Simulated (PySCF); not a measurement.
# C4H4FO2−: NMR shifts and electronic excitations in gas and solvents, part 2 of 2

PySCF 2.14.0. Atoms count from 0. The steps go on from the part before.

## Step 5: Excited states and response: CAM-B3LYP/def2-SVPD

The job: settings as JSON, then the geometry in Å.

```
{"job": {"kind": "uv", "xc": "CAM-B3LYP", "basis": "def2-SVPD", "dynamic": true, "nstates": 6, "ntriplets": 0}, "charge": -1, "multiplicity": 1}
C      1.247677     0.605765     0.592377
C      0.148508     0.147164    -0.010468
C     -0.605482    -1.047533     0.465970
F     -0.034708    -1.651625     1.580417
C     -0.459536     0.812100    -1.271646
O      0.129461     1.805779    -1.723195
O     -1.497373     0.237951    -1.674207
H      1.724019     1.492026     0.162205
H      1.668394     0.126789     1.482346
H     -1.642468    -0.761173     0.709414
H     -0.671581    -1.790445    -0.345756
```

Level: TDDFT CAM-B3LYP/def2-SVPD, vertical, gas phase, core orbitals frozen in the response.

What it wrote:

```text
coarse grid: 10088 points
cycle   1  E = -404.4020452830  dE =  1.016e+00  |g| = 1.150e+00  |ddm| = 5.438e+00
cycle   2  E = -404.1573386708  dE =  2.447e-01  |g| = 1.678e+00  |ddm| = 4.841e+00
cycle   3  E = -404.6630765221  dE = -5.057e-01  |g| = 8.807e-02  |ddm| = 3.104e+00
cycle   4  E = -404.6644909281  dE = -1.414e-03  |g| = 5.025e-02  |ddm| = 2.549e-01
cycle   5  E = -404.6650623831  dE = -5.715e-04  |g| = 1.302e-02  |ddm| = 1.038e-01
cycle   6  E = -404.6650927777  dE = -3.039e-05  |g| = 6.270e-03  |ddm| = 2.894e-02
cycle   7  E = -404.6651010304  dE = -8.253e-06  |g| = 2.175e-03  |ddm| = 1.092e-02
final grid: 100344 points
cycle   8  E = -404.7454062583  dE = -2.226e-05  |g| = 4.581e-03  |ddm| = 8.171e-02
cycle   9  E = -404.7454010368  dE =  5.222e-06  |g| = 7.141e-03  |ddm| = 1.759e-02
cycle  10  E = -404.7454101997  dE = -9.163e-06  |g| = 6.904e-04  |ddm| = 9.107e-03
cycle  11  E = -404.7454102845  dE = -8.477e-08  |g| = 2.590e-04  |ddm| = 1.089e-03
cycle  12  E = -404.7454102964  dE = -1.195e-08  |g| = 8.553e-05  |ddm| = 6.320e-04
cycle  13  E = -404.7454102981  dE = -1.666e-09  |g| = 1.779e-05  |ddm| = 1.825e-04
cycle  14  E = -404.7454102982  dE = -8.299e-11  |g| = 7.769e-06  |ddm| = 6.162e-05
converged SCF energy = -404.7454102982

Static polarisability (au): isotropic 64.542, principal 45.184 68.792 79.650

Singlet excitations
state   eV       nm        f      main configurations
  1   4.6916    264.3   0.00011   H-1->L+1 0.66, H->L+1 0.27
  2   4.7522    260.9   0.00023   H->L+1 0.64, H-1->L+1 0.28
  3   5.6281    220.3   0.01487   H-2->L+1 0.89
  4   5.7717    214.8   0.01054   H->L 0.37, H-1->L 0.30
  5   5.9122    209.7   0.01526   H-1->L 0.45, H->L 0.30, H->L+3 0.12
  6   6.1122    202.8   0.00094   H-2->L 0.74, H-2->L+3 0.18
```

Run time: 35 s. Hardware: 1 thread of Arm Neoverse V1, shared host; peak memory 0.81 GiB.

The orbitals next to the gap, with their largest atomic shares:

| orbital | eV | atoms |
| --- | --- | --- |
| HOMO−3 | -4.68 | C0 36 %, C1 32 %, O6 8 % |
| HOMO−2 | -3.80 | O5 45 %, O6 39 %, C4 12 % |
| HOMO−1 | -3.60 | O6 40 %, O5 29 %, C1 13 % |
| HOMO | -3.54 | O5 49 %, O6 38 %, C4 6 % |
| LUMO | 4.72 | C2 25 %, C0 18 %, F3 18 % |
| LUMO+1 | 4.86 | C0 27 %, C1 26 %, C4 8 % |
| LUMO+2 | 5.56 | C0 22 %, H8 20 %, H7 11 % |

With each of the 6 states as a Gaussian band of 0.4 eV half-width at 1/e, the curve within the window shown has maxima at 214 nm (ε 1,500) L/(mol cm). Beyond the last state computed it falls off for lack of states. The curve at chosen wavelengths:

nm, ε (L/mol/cm) and a bar:
```
      193        197 ####
      197        420 ########
      202        822 ################
      206       1164 #######################
      210       1421 ############################
      215       1518 ##############################
      219       1405 ############################
      224       1105 ######################
      228        822 ################
      232        563 ###########
      237        317 ######
      241        187 ####
      245        107 ##
      250         53 #
      254         33 #
      258         23 
      263         17 
      267         14 
      271         12 
      276         10 
      280          8 
      285          5 
      289          4 
      293          3 
      298          2 
      302          1
```

Leading natural transition orbitals of singlet state 5: the hole lies on O5 72 %; C1 10 %; O6 8 %; the particle on H7 20 %; O5 17 %; H8, H9, H10 about 11 % each.

Leading natural transition orbitals of singlet state 1: the hole lies on O5 66 %; C1 13 %; O6 11 %; the particle on C0, C1 about 22 % each; C4 16 %; O5, O6 about 9 % each.

Further results of this job:

| property | computed |
| --- | --- |
| polarisability (Å³) | 9.56 |
| HOMO–LUMO gap (eV) | 8.25 |
| −ε(HOMO) (eV) | 3.54 |
| C6 with itself (au) | 1691 |

Orbitals, density, ELF and potential are computed afterwards from the orbital file.

Frontier orbitals at CAM-B3LYP/def2-SVPD, with the share of their density that lies nearest to each atom:

| orbital | energy (eV) | lies on |
| --- | --- | --- |
| HOMO | -3.54 | O5 52 %; O6 41 % |
| LUMO | 4.72 | F3 25 %; H8, H9, H10 about 17 % each; H7 10 % |

ELF in a plane through or near 9 of the atoms.

Ten even steps from ' ' (0.00) to '@' (1.00):
```
                                                        
                                                        
                                                        
                        ::##%%**--                      
              --==::..::##@@@@@@%%                      
            --@@@@%%**++%%@@@@@@##                      
            ++@@@@@@@@==::%%@@##....==**++--::          
            ..%%@@@@@@..@@--++..  ==%%%%%%**==..        
                  ----**%%%%**::..==##++==%%**--        
        ::++**++::    ++--==::%%##==########++::        
      ::==##%%%%%%----%%%%==++@@--@@::--..              
      --++%%##++==##::++%%++--==::==**++::              
      --++%%%%%%##++..--++::..    --==::..              
      ::==##%%**----++%%**%%##--                        
        ..----    --##**==##%%**--                      
                  ++%%@@%%%%##==::                      
                ..==++**++==--..                        
                  ..::::::....                          
                                                        
                                                        
```
The map spans 9.9 Å across and 9.7 Å up, centred on the molecule. Atoms in the plane (x, y in Å): C0 (-0.6, 1.4), C1 (-0.2, 0.1), C2 (1.3, -0.3), F3 (2.1, 0.8), C4 (-1.1, -1.1), O5 (-2.4, -0.8), O6 (-0.5, -2.2), H7 (-1.7, 1.6), H8 (0.1, 2.2).

log10 of the density (e/Å³) in the same plane.

Ten even steps from ' ' (-4.0) to '@' (2.6):
```
                                                        
                                                        
                  ......::::::::....                    
            ......::::::--------::::..                  
          ..::::------====++++==--::::::......          
        ..::::--====++++++****++==--------::::..        
      ....::--==++************++======++++==--::::      
      ....::--==++******%%**++====++******++==--::..    
    ..::::----======++********++++++**%%##**++--::..    
  ....::--============++**%%**************++==--::..    
  ..::--==++******++++************@@**++++==--::....    
  ..::--==****@@##********++++++++****++==--::::..      
  ..::--==++********##****++++====++++====--::..        
  ..::----==++++++++********++======------::::..        
  ....::::------==++++##%%****====--::::::....          
    ....::::::----==++******++==--::::....              
        ......::::--==========--::....                  
          ......::::----------::....                    
              ..................                        
                                                        
```
The map spans 9.9 Å across and 9.7 Å up, centred on the molecule. Atoms in the plane (x, y in Å): C0 (-0.6, 1.4), C1 (-0.2, 0.1), C2 (1.3, -0.3), F3 (2.1, 0.8), C4 (-1.1, -1.1), O5 (-2.4, -0.8), O6 (-0.5, -2.2), H7 (-1.7, 1.6), H8 (0.1, 2.2).

On the surface of density 0.002 e/bohr³ the electrostatic potential runs from -6.49 V near O5 to -2.70 V near H8.

## Step 6: Excited states and response: CAM-B3LYP/def2-SVPD in dimethylsulfoxide

Same as in step 5 but for these lines:

```diff
@@ -1,2 +1,2 @@
-{"job": {"kind": "uv", "xc": "CAM-B3LYP", "basis": "def2-SVPD", "dynamic": true, "nstates": 6, "ntriplets": 0}, "charge": -1, "multiplicity": 1}
+{"job": {"kind": "uv", "xc": "CAM-B3LYP", "basis": "def2-SVPD", "solvent": "dimethylsulfoxide", "nstates": 6, "ntriplets": 0}, "charge": -1, "multiplicity": 1}
 C      1.247677     0.605765     0.592377
```

Method: TDDFT CAM-B3LYP/def2-SVPD, vertical, IEF-PCM dimethylsulfoxide (non-equilibrium linear response), core orbitals frozen in the response.

What it wrote:

```text
coarse grid: 10088 points
cycle   1  E = -404.5138988577  dE =  9.044e-01  |g| = 1.132e+00  |ddm| = 5.472e+00
cycle   2  E = -404.3208885452  dE =  1.930e-01  |g| = 1.578e+00  |ddm| = 4.101e+00
cycle   3  E = -404.7599267425  dE = -4.390e-01  |g| = 6.630e-02  |ddm| = 2.391e+00
cycle   4  E = -404.7607633769  dE = -8.366e-04  |g| = 3.742e-02  |ddm| = 1.941e-01
cycle   5  E = -404.7610999681  dE = -3.366e-04  |g| = 8.142e-03  |ddm| = 8.371e-02
cycle   6  E = -404.7611139404  dE = -1.397e-05  |g| = 3.027e-03  |ddm| = 1.576e-02
cycle   7  E = -404.7611165454  dE = -2.605e-06  |g| = 6.873e-04  |ddm| = 6.260e-03
final grid: 100344 points
cycle   8  E = -404.8413577269  dE = -2.364e-05  |g| = 3.900e-03  |ddm| = 8.027e-02
cycle   9  E = -404.8413570062  dE =  7.207e-07  |g| = 4.678e-03  |ddm| = 1.295e-02
cycle  10  E = -404.8413606958  dE = -3.690e-06  |g| = 3.502e-04  |ddm| = 4.897e-03
cycle  11  E = -404.8413607181  dE = -2.230e-08  |g| = 1.652e-04  |ddm| = 8.703e-04
cycle  12  E = -404.8413607246  dE = -6.519e-09  |g| = 6.483e-05  |ddm| = 3.637e-04
cycle  13  E = -404.8413607255  dE = -8.715e-10  |g| = 1.607e-05  |ddm| = 1.158e-04
converged SCF energy = -404.8413607255

Static polarisability (au): isotropic 84.323, principal 59.978 85.001 107.989

Singlet excitations
state   eV       nm        f      main configurations
  1   5.2345    236.9   0.00044   H->L 0.87
  2   5.3552    231.5   0.00008   H-1->L 0.84
  3   6.2414    198.6   0.09431   H-2->L 0.90
  4   6.5821    188.4   0.32015   H-3->L 0.63, H->L+1 0.13, H-1->L+1 0.09
  5   6.8496    181.0   0.06042   H->L+1 0.67, H-3->L 0.12, H->L+2 0.09
  6   6.8843    180.1   0.17204   H-1->L+1 0.63, H-3->L 0.16, H-1->L+2 0.12
```

It took 25 s on 1 thread of Arm Neoverse V1, shared host; peak memory 0.81 GiB.

Key values: HOMO -8.37 eV, LUMO 0.81 eV; lowest singlet 5.23 eV.

## Step 7: Excited states and response: CAM-B3LYP/def2-SVPD in water

Same as in step 6 but for these lines:

```diff
@@ -1,2 +1,2 @@
-{"job": {"kind": "uv", "xc": "CAM-B3LYP", "basis": "def2-SVPD", "solvent": "dimethylsulfoxide", "nstates": 6, "ntriplets": 0}, "charge": -1, "multiplicity": 1}
+{"job": {"kind": "uv", "xc": "CAM-B3LYP", "basis": "def2-SVPD", "solvent": "water", "nstates": 6, "ntriplets": 0}, "charge": -1, "multiplicity": 1}
 C      1.247677     0.605765     0.592377
```

Method: TDDFT CAM-B3LYP/def2-SVPD, vertical, IEF-PCM water (non-equilibrium linear response), core orbitals frozen in the response.

What it wrote:

```text
coarse grid: 10088 points
cycle   1  E = -404.5149768061  dE =  9.033e-01  |g| = 1.132e+00  |ddm| = 5.473e+00
cycle   2  E = -404.3224022177  dE =  1.926e-01  |g| = 1.578e+00  |ddm| = 4.100e+00
cycle   3  E = -404.7608766179  dE = -4.385e-01  |g| = 6.608e-02  |ddm| = 2.390e+00
cycle   4  E = -404.7617081137  dE = -8.315e-04  |g| = 3.730e-02  |ddm| = 1.936e-01
cycle   5  E = -404.7620425179  dE = -3.344e-04  |g| = 8.110e-03  |ddm| = 8.360e-02
cycle   6  E = -404.7620563682  dE = -1.385e-05  |g| = 3.022e-03  |ddm| = 1.571e-02
cycle   7  E = -404.7620589532  dE = -2.585e-06  |g| = 6.894e-04  |ddm| = 6.249e-03
final grid: 100344 points
cycle   8  E = -404.8422992772  dE = -2.363e-05  |g| = 3.906e-03  |ddm| = 8.026e-02
cycle   9  E = -404.8422985417  dE =  7.355e-07  |g| = 4.693e-03  |ddm| = 1.292e-02
cycle  10  E = -404.8423022530  dE = -3.711e-06  |g| = 3.569e-04  |ddm| = 4.886e-03
cycle  11  E = -404.8423022757  dE = -2.272e-08  |g| = 1.744e-04  |ddm| = 8.838e-04
cycle  12  E = -404.8423022825  dE = -6.848e-09  |g| = 7.392e-05  |ddm| = 3.664e-04
cycle  13  E = -404.8423022836  dE = -1.100e-09  |g| = 1.699e-05  |ddm| = 1.221e-04
cycle  14  E = -404.8423022837  dE = -7.469e-11  |g| = 8.509e-06  |ddm| = 5.204e-05
converged SCF energy = -404.8423022837

Static polarisability (au): isotropic 84.698, principal 60.330 85.268 108.495

Singlet excitations
state   eV       nm        f      main configurations
  1   5.2424    236.5   0.00044   H->L 0.88
  2   5.3637    231.2   0.00007   H-1->L 0.84
  3   6.2676    197.8   0.08351   H-2->L 0.88
  4   6.6096    187.6   0.28461   H-3->L 0.58, H->L+1 0.14, H-1->L+1 0.12
  5   6.8633    180.6   0.05138   H->L+1 0.66, H-3->L 0.10
  6   6.9057    179.5   0.19037   H-1->L+1 0.58, H-3->L 0.21, H-1->L+2 0.11
```

Run time: 25 s. Hardware: 1 thread of Arm Neoverse V1, shared host; peak memory 0.81 GiB.

In short: HOMO -8.41 eV, LUMO 0.78 eV; lowest singlet 5.24 eV.

## Step 8: Comparing the runs: NMR shifts

Shifts (ppm) of some atoms, chosen among heavy atoms and hydrogens apart, with basis size and wall time:

| run | C4 | C0 | H7 | H8 | F3 | O6 | O5 | functions | time |
| --- | --- | --- | --- | --- | --- | --- | --- | --- | --- |
| PBE0/pcSseg-1 in dimethylsulfoxide | 169.6 | 117.1 | 6.00 | 5.58 | -251.1 | 327.4 | 307.1 | 139 | 13 s |
| PBE0/pcSseg-1 in water | 169.7 | 117.2 | 6.01 | 5.59 | -251.0 | 327.3 | 306.9 | 139 | 12 s |

The continuum's effect on the ground state:

| solvent | ε | polarisation energy (Eh) |
| --- | --- | --- |
| dimethylsulfoxide | 46.83 | -0.1002 |
| water | 78.36 | -0.1013 |

## Step 9: Comparing the runs: electronic excitations

Excitations and ground-state properties, with basis size and wall time:

| run | lowest singlet (eV) | brightest (eV) | f | gap (eV) | α (Å³) | functions | time |
| --- | --- | --- | --- | --- | --- | --- | --- |
| CAM-B3LYP/def2-SVPD | 4.69 | 5.91 | 0.015 | 8.25 | 9.56 | 181 | 35 s |
| CAM-B3LYP/def2-SVPD in dimethylsulfoxide | 5.23 | 6.58 | 0.320 | 9.18 | 12.50 | 181 | 25 s |
| CAM-B3LYP/def2-SVPD in water | 5.24 | 6.61 | 0.285 | 9.19 | 12.55 | 181 | 25 s |

The continuum's effect on the ground state:

| solvent | ε | polarisation energy (Eh) |
| --- | --- | --- |
| dimethylsulfoxide | 46.83 | -0.1001 |
| water | 78.36 | -0.1012 |

## Step 10: Summary of results

This closing draws on all 2 parts.

```
                                                                                 quantity                          value
                                                                              point group                             Cs
                                                     rotational constants (main isotopes)           5.22, 1.86, 1.38 GHz
                                ¹³C shifts against TMS (PBE0/pcSseg-1, dimethylsulfoxide)  169.6, 159.5, 117.1, 89.5 ppm
¹H shifts against TMS (PBE0/pcSseg-1, dimethylsulfoxide, means over atoms taken as alike)           6.00, 5.58, 5.22 ppm
                              ¹⁹F shifts against CFCl3 (PBE0/pcSseg-1, dimethylsulfoxide)                     -251.1 ppm
                                ¹⁷O shifts against H2O (PBE0/pcSseg-1, dimethylsulfoxide)               327.4, 307.1 ppm
                                                     lowest singlet (CAM-B3LYP/def2-SVPD)    4.69 eV (264 nm), f = 0.000
                                                 brightest single state of those computed    state 5, 5.91 eV, f = 0.015
                                                                 range of the shift of O5             306.9 to 307.1 ppm
                                                              range of the lowest singlet                4.69 to 5.24 eV
```

What this shows: The optimisation took 8 steps and gained 0.091 eV; among the close pairs (by a distance rule), C2–F3 changed most, from 1.420 to 1.390 Å. The lowest singlet, at 4.69 eV, is HOMO−1→LUMO+1 0.66, HOMO→LUMO+1 0.27 and is dark; of the 6 states computed, the strongest absorption comes from state 5 at 5.91 eV. The lowest singlet lies above −ε(HOMO); no detachment energy was computed, so the anion's states may not be bound. In ppm, O5 moves most: its shift spreads over 0.2 ppm, from 306.9 (PBE0/pcSseg-1 in water) to 307.1 (PBE0/pcSseg-1 in dimethylsulfoxide). The continuum holds electrostatics alone: no hydrogen bonds to the solvent, and the gas-phase geometry is kept. The lowest singlet runs from 4.69 eV (CAM-B3LYP/def2-SVPD) to 5.24 eV (CAM-B3LYP/def2-SVPD in water), while the orbital gap spans 8.25 to 9.19 eV. The lowest state need not be the same one in every run.
